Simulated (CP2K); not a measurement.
# GFN1-xTB run of MnN2H4 (Mn(NH2)2), part 2 of 2

CP2K 2026.2. Earlier steps stand in the parts before.

## 3. The distorted shape, same level

Contents of molecule.xyz:

```xyz
7

Mn     0.609848    -0.896873    -0.112655
N      0.072228    -0.065743     1.533395
H     -0.493712     0.762907     1.705335
H      0.326728    -0.418193     2.453105
N     -0.006032    -0.035933    -1.714365
H      0.194520    -0.356020    -2.548090
H     -0.569862     0.796417    -1.872655
```

Contents of job.inp:

```
&FORCE_EVAL
 METHOD QUICKSTEP
 &DFT
  MULTIPLICITY 6
  UNRESTRICTED_KOHN_SHAM T
  &QS
   METHOD XTB
   EPS_DEFAULT 1.0E-10
   &XTB
    GFN_TYPE 1
    CHECK_ATOMIC_CHARGES F
   &END XTB
  &END QS
  &POISSON
   PERIODIC NONE
   POISSON_SOLVER ANALYTIC
  &END POISSON
  &SCF
   SCF_GUESS ATOMIC
   EPS_SCF 1.0E-06
   MAX_SCF 40
   &OT
    MINIMIZER CG
    PRECONDITIONER FULL_SINGLE_INVERSE
   &END OT
   &OUTER_SCF
    EPS_SCF 1.0E-06
    MAX_SCF 10
   &END OUTER_SCF
  &END SCF
  &PRINT
   &MOMENTS
    PERIODIC F
    REFERENCE COM
    MAX_MOMENT 1
   &END MOMENTS
   &MO_CUBES
    NLUMO 3
    NHOMO -1
    WRITE_CUBE F
   &END MO_CUBES
   &HIRSHFELD OFF
   &END HIRSHFELD
  &END PRINT
 &END DFT
 &SUBSYS
  &CELL
   ABC 11.2 11.7 15
   PERIODIC NONE
  &END CELL
  &TOPOLOGY
   COORD_FILE_NAME molecule.xyz
   COORD_FILE_FORMAT XYZ
   &CENTER_COORDINATES
   &END CENTER_COORDINATES
  &END TOPOLOGY
 &END SUBSYS
 &PRINT
  &FORCES ON
  &END FORCES
 &END PRINT
&END FORCE_EVAL

&GLOBAL
 PROJECT_NAME job
 RUN_TYPE ENERGY_FORCE
 PRINT_LEVEL MEDIUM
&END GLOBAL
```

Started as:

```sh
$ OMP_NUM_THREADS=1 cp2k.psmp -i job.inp -o job.out
```

The program printed:

```text
CP2K| version string:                                       CP2K version 2026.2
 CP2K| Input file name                                                   job.inp

 GLOBAL| Basis set file name                                           BASIS_SET
 GLOBAL| Potential file name                                           POTENTIAL
 GLOBAL| Coordinate file name                                       molecule.xyz
 GLOBAL| Method name                                                        CP2K
 GLOBAL| Project name                                                        job
 GLOBAL| Run type                                                   ENERGY_FORCE
 GLOBAL| FFT library                                                       FFTW3
 GLOBAL| Diagonalization library                                       ScaLAPACK
 GLOBAL| Global print level                                               MEDIUM
 GLOBAL| Total number of message passing processes                             1
 GLOBAL| Number of threads for this process                                    1
 GLOBAL| CPU model name                                                  UNKNOWN

 CELL| Volume [angstrom^3]:                                          1965.600000
 CELL| Vector a [angstrom]:      11.200     0.000     0.000   |a| =    11.200000
 CELL| Vector b [angstrom]:       0.000    11.700     0.000   |b| =    11.700000
 CELL| Vector c [angstrom]:       0.000     0.000    15.000   |c| =    15.000000
 CELL| Angle (b,c), alpha [degree]:                                    90.000000
 CELL| Angle (a,c), beta  [degree]:                                    90.000000
 CELL| Angle (a,b), gamma [degree]:                                    90.000000
 CELL| Numerically orthorhombic:                                             YES
 CELL| Periodicity                                                          NONE

 GENERATE|  Preliminary Number of Bonds generated:                             0
 GENERATE|  Achieved consistency in connectivity generation.

 xTB| Parameter file                                             xTB1_parameters
 xTB| Basis expansion STO-NG                                                   6
 xTB| Basis expansion STO-NG for Hydrogen                                      4
 xTB| Repulsive pair potential accuracy                               0.1000E-09
 xTB| Repulsive enhancement factor                                      0.000000
 xTB| Halogen interaction potential                                            T
 xTB| Halogen interaction potential cutoff radius                         20.000
 xTB| Nonbonded interactions                                                   F
 xTB| vdW potential type:                                              DFTD3(BJ)
 xTB| D3 Dispersion: Parameter                                         dftd3.dat
 xTB| Huckel constants ks kp kd                        1.850     2.250     2.000
 xTB| Huckel constants ksp k2sh                                  2.080     2.850
 xTB| Mataga-Nishimoto exponent                                            2.000
 xTB| Repulsion potential exponent                                         1.500
 xTB| Coordination number scaling kcn(s) kcn(p) kc     0.006    -0.003    -0.005
 xTB| Electronegativity scaling                                           -0.007
 xTB| Halogen potential scaling kxr kx2                          1.300     0.440
 xTB| SCC mixer:                                                       AUTO
 xTB| tblite accuracy:                                                 1.000E+00
 xTB| tblite SCC mixer damping:                                            0.400
 xTB| tblite SCC mixer iterations:                                           250
 xTB| tblite SCC mixer memory:                                               250
 xTB| tblite SCC mixer solver:                                         GVD
 xTB| tblite SCC mixer omega0:                                         1.000E-02
 xTB| tblite SCC mixer min weight:                                     1.000E+00
 xTB| tblite SCC mixer max weight:                                     1.000E+05
 xTB| tblite SCC mixer weight factor:                                  1.000E-02

 vdW POTENTIAL|                                                   Pair Potential
 vdW POTENTIAL|          DFT-D3 (Version 3.1)
 vdW POTENTIAL|          Potential Form: S. Grimme et al, JCP 132: 154104 (2010)
 vdW POTENTIAL|          BJ Damping: S. Grimme et al, JCC 32: 1456 (2011)
 vdW POTENTIAL|          Cutoff Radius [Bohr]:                             15.00
 vdW POTENTIAL|          s6 Scaling Factor:                               1.0000
 vdW POTENTIAL|          a1 Damping Factor:                               0.6300
 vdW POTENTIAL|          s8 Scaling Factor:                               2.4000
 vdW POTENTIAL|          a2 Damping Factor:                               5.0000
 vdW POTENTIAL|          Cutoff for CN calculation:                   0.1000E-05

 ATOMIC KIND INFORMATION

  1. Atomic kind: Mn                                    Number of atoms:       1

     Orbital Basis Set                                          Manganese_STO-6G

       Number of orbital shell sets:                                           3
       Number of orbital shells:                                               3
       Number of primitive Cartesian functions:                               18
       Number of Cartesian basis functions:                                   10
       Number of spherical basis functions:                                    9
       Norm type:                                                              2

[... 116 lines left out ...]
  Precond_solver : DEFAULT
  Line search    : 2PNT                : 2 energies, one gradient
  stepsize       :    0.08000000                  energy_gap     :    0.08000000
  eps_taylor     :   0.10000E-15                  max_taylor     :             4
  ----------------------------------- OT ---------------------------------------

  Step     Update method      Time    Convergence         Total energy    Change
  ------------------------------------------------------------------------------
     1 OT CG       0.80E-01    0.0     0.13342140       -10.2213983249 -1.02E+01
     - OT LS       0.12E+00    0.0                      -10.7179269781
     2 OT CG       0.12E+00    0.0     0.15468459       -10.5366612496 -3.15E-01
[... 55 lines of this table left out ...]
    30 OT CG       0.11E+00    0.0     0.00000075       -10.7649798756 -4.59E-11

  *** SCF run converged in    30 steps ***

  Core Hamiltonian energy:                                    -10.93326501939850
  Repulsive potential energy:                                   0.10148014124980
  Electronic energy:                                            0.06809872485240
  DFTB3 3rd order energy:                                       0.00020270430285
  Dispersion energy:                                           -0.00149642663965
  Correction for halogen bonding:                               0.00000000000000

  Total energy:                                               -10.76497987563310

  outer SCF iter =    1 RMS gradient =   0.75E-06 energy =        -10.7649798756
  outer SCF loop converged in   1 iterations or   59 steps

 MULLIKEN POPULATION ANALYSIS

 # Atom  Element  Kind  Atomic population (alpha,beta)   Net charge  Spin moment
      1   Mn         1           5.482941     1.072654     0.444406     4.410287
      2   N          2           2.944094     2.665809    -0.609903     0.278286
      5   N          2           2.953934     2.675609    -0.629543     0.278325
      3   H          3           0.402149     0.396008     0.201843     0.006140
      4   H          3           0.412338     0.400760     0.186902     0.011578
      6   H          3           0.402020     0.392862     0.205118     0.009158
      7   H          3           0.402524     0.396298     0.201178     0.006225
 # Total charge and spin        13.000000     8.000000     0.000000

 TB_DIPOLE| Dipole type                                             non-periodic
 TB_DIPOLE| Ref. Point [Bohr]      11.28083014      10.06561431      14.06742296
 TB_DIPOLE| Moment [a.u.]           0.22191927      -0.32661088      -0.00513435
 TB_DIPOLE| Moment [Debye]          0.56406247      -0.83016197      -0.01305022
 TB_DIPOLE| Derivative [a.u.]       0.00000000       0.00000000       0.00000000

 -------------------------------------------------------------------------------
 ----                             MULTIGRID INFO                            ----
 -------------------------------------------------------------------------------
 total grid count     :          2162              cutoff [a.u.]            1.00

 PW_GRID| Information for grid number                                          2
 PW_GRID| Cutoff [a.u.]                                                      1.0
 PW_GRID| spherical cutoff:                                                   NO
 PW_GRID|   Bounds   1             -4       4                Points:           9
 PW_GRID|   Bounds   2             -4       4                Points:           9
 PW_GRID|   Bounds   3             -7       7                Points:          15
 PW_GRID| Volume element (a.u.^3)   10.92         Volume (a.u.^3)     13264.5265
 PW_GRID| Grid span                                                    FULLSPACE

 POISSON| Solver                                                        ANALYTIC
 POISSON| Periodicity                                                       NONE

  Eigenvalues of the occupied subspace spin            1
 ---------------------------------------------
      -0.71390213     -0.70894780     -0.51610458     -0.51263053
      -0.46381833     -0.45170310     -0.39109943     -0.38644902
      -0.35311613     -0.34776382     -0.34508079     -0.33018948
      -0.32682795
 Fermi Energy [eV] :   -8.893441

  Eigenvalues of the occupied subspace spin            2
 ---------------------------------------------
      -0.71390213     -0.70894780     -0.51610458     -0.51263053
      -0.46381833     -0.45170310     -0.39109943     -0.38644902
 Fermi Energy [eV] :  -10.515813

 ENERGY| Total FORCE_EVAL ( QS ) energy [hartree]            -10.764979875655637

 FORCES| Atomic forces [hartree/bohr]
 FORCES|   Atom     x               y               z               |f|
 FORCES|      1 -2.20793436E-02  3.24166332E-02  1.13653735E-03   3.92380840E-02
 FORCES|      2  7.00144831E-03 -1.04730652E-02 -1.77902392E-03   1.27228259E-02
 FORCES|      3  4.54178625E-03 -6.77472735E-03 -7.50006062E-03   1.10804180E-02
[... 4 lines of this table left out ...]
 FORCES| Sum     1.43114687E-16  2.03830008E-16 -1.76941795E-16
 FORCES| Total atomic force                                       3.05510858E-16

 MEMORY| Estimated peak process memory [MiB]                                 152

 -------------------------------------------------------------------------------
 ----                             MULTIGRID INFO                            ----
 -------------------------------------------------------------------------------
 total grid count     :          6562              cutoff [a.u.]            1.00

 -------------------------------------------------------------------------------
 -                                                                             -
 -                                T I M I N G                                  -
 -                                                                             -
 -------------------------------------------------------------------------------
 SUBROUTINE                       CALLS  ASD         SELF TIME        TOTAL TIME
                                MAXIMUM       AVERAGE  MAXIMUM  AVERAGE  MAXIMUM
 CP2K                                 1  1.0    0.006    0.006    1.008    1.008
 qs_forces                            1  2.0    0.000    0.000    0.887    0.887
 qs_energies                          1  3.0    0.000    0.000    0.884    0.884
 scf_env_do_scf                       1  4.0    0.000    0.000    0.870    0.870
 scf_env_do_scf_inner_loop           59  5.0    0.004    0.004    0.844    0.844
 qs_scf_new_mos                      59  6.0    0.000    0.000    0.800    0.800
 qs_scf_loop_do_ot                   59  7.0    0.000    0.000    0.800    0.800
 ot_scf_mini                         59  8.0    0.001    0.001    0.747    0.747
 dbcsr_multiply_generic            1740 10.8    0.045    0.045    0.698    0.698
 ot_mini                             59  9.0    0.000    0.000    0.360    0.360
 qs_ot_get_derivative                60 10.0    0.000    0.000    0.322    0.322
 make_m2s                          3480 11.8    0.020    0.020    0.287    0.287
 qs_ot_get_p                        120  9.0    0.001    0.001    0.248    0.248
 qs_ot_get_derivative_diag           58 11.0    0.001    0.001    0.245    0.245
 multiply_cannon                   1740 11.8    0.113    0.113    0.196    0.196
 -------------------------------------------------------------------------------

 -------------------------------------------------------------------------------
```

Run time: 1.4 s. Hardware: 1 thread of Arm Neoverse N1, shared host; peak memory 0.15 GiB.

## 4. Summary of results

This closing draws on all 2 parts.

At GFN1-xTB:

```
                                                         quantity         value
                                        first shape: total energy  -10.77359 Eh
           first shape: dipole moment (from atomic charges alone)        1.00 D
                  first shape: HOMO energy (highest over α and β)      -8.90 eV
                                   first shape: dispersion energy  -3.92 kJ/mol
                            first shape: largest force on an atom    1.987 eV/Å
                                    distorted shape: total energy  -10.76498 Eh
       distorted shape: dipole moment (from atomic charges alone)        1.00 D
              distorted shape: HOMO energy (highest over α and β)      -8.89 eV
                               distorted shape: dispersion energy  -3.93 kJ/mol
                        distorted shape: largest force on an atom    5.671 eV/Å
energy change with the N5–H6 bond shortened from 1.017 to 0.915 Å      0.234 eV
```

**Reading.** With the N5–H6 bond shortened from 1.017 to 0.915 Å the energy rises by 0.23 eV (22.6 kJ/mol). The first shape isn't relaxed at this level, so the change isn't measured from a minimum. The largest force (first shape) is 1.99 eV/Å: the shape isn't a stationary point for this species at this level. The dipole (first shape) comes from point charges on the atoms alone, without atomic dipoles, so it is partial. The dipole (distorted shape) comes from point charges on the atoms alone, without atomic dipoles, so it is partial.
